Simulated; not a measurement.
**BH₃SeO: two torsions**

Method: RHF-MP2, frozen core/def2-TZVP; program: unnamed code.

## (1) The system as given

SMILES `BO[SeH]`, 6 atoms, charge 0, spin multiplicity 1.

Atoms are counted from 1 here; the program's logs count them from 0.

Bond lengths: B1–O2 1.352 Å, B1–H4 1.221 Å, B1–H5 1.219 Å, O2–Se3 1.880 Å, Se3–H6 1.487 Å. Angles: O2–B1–H4 122.9°, O2–B1–H5 113.8°, H4–B1–H5 123.3°, B1–O2–Se3 119.2°, O2–Se3–H6 91.5°.

Geometry (Å):

```xyz
6
BH3OSe
B    -0.7452    0.4337   -0.6688
O    -0.2069    0.0140    0.4977
Se    1.5203   -0.7271    0.4980
H    -0.1587    0.3534   -1.7367
H    -1.8666    0.8979   -0.5534
H     1.4569   -0.9719    1.9631
```

This geometry comes from a loose relaxation at PBE in a small basis, which is not shown.

## (3) Plan of the scan

The axes are (1) dihedral B1–O2–Se3–H6: 10 values from −180 to 144 °, periodic; (2) dihedral H4–B1–O2–Se3: 10 values from −180 to 144 °, periodic.

Nothing else is relaxed (all other coordinates rigid). Energies count from the relaxed molecule at the same level. Points are written as (first, second).

(The set-up runs are not shown.)

## (4) The run at (−108°, −36°)

Contents of input.yaml:

```yaml
crystal:
  periodic: [false, false, false]
  atoms:
    - { symbol: B, position_ang: [-0.743713, 0.430608, -0.653539] }
    - { symbol: O, position_ang: [-0.208925, 0.009451, 0.521098] }
    - { symbol: Se, position_ang: [0.840999, -1.484384, 0.484171] }
    - { symbol: H, position_ang: [-0.135222, 0.335286, -1.680156] }
    - { symbol: H, position_ang: [-1.840161, 0.890983, -0.578491] }
    - { symbol: H, position_ang: [-0.181934, -2.283567, 1.153318] }
basis:
  gaussian: { orbitals: def2-TZVP }
hamiltonian:
  xc: hf
output:
  forces: true
correlation:
  method: mp2
```

Command:

```sh
$ dft run input.yaml --threads 1 --pin off --max-ram 2560MiB --backend cpu --events-out ev --progress --plain --runs-dir out
```

What time and memory should one allow on 1 thread of Arm Neoverse V1, shared host?

About 5.7 s, with a peak of 0.27 GiB.
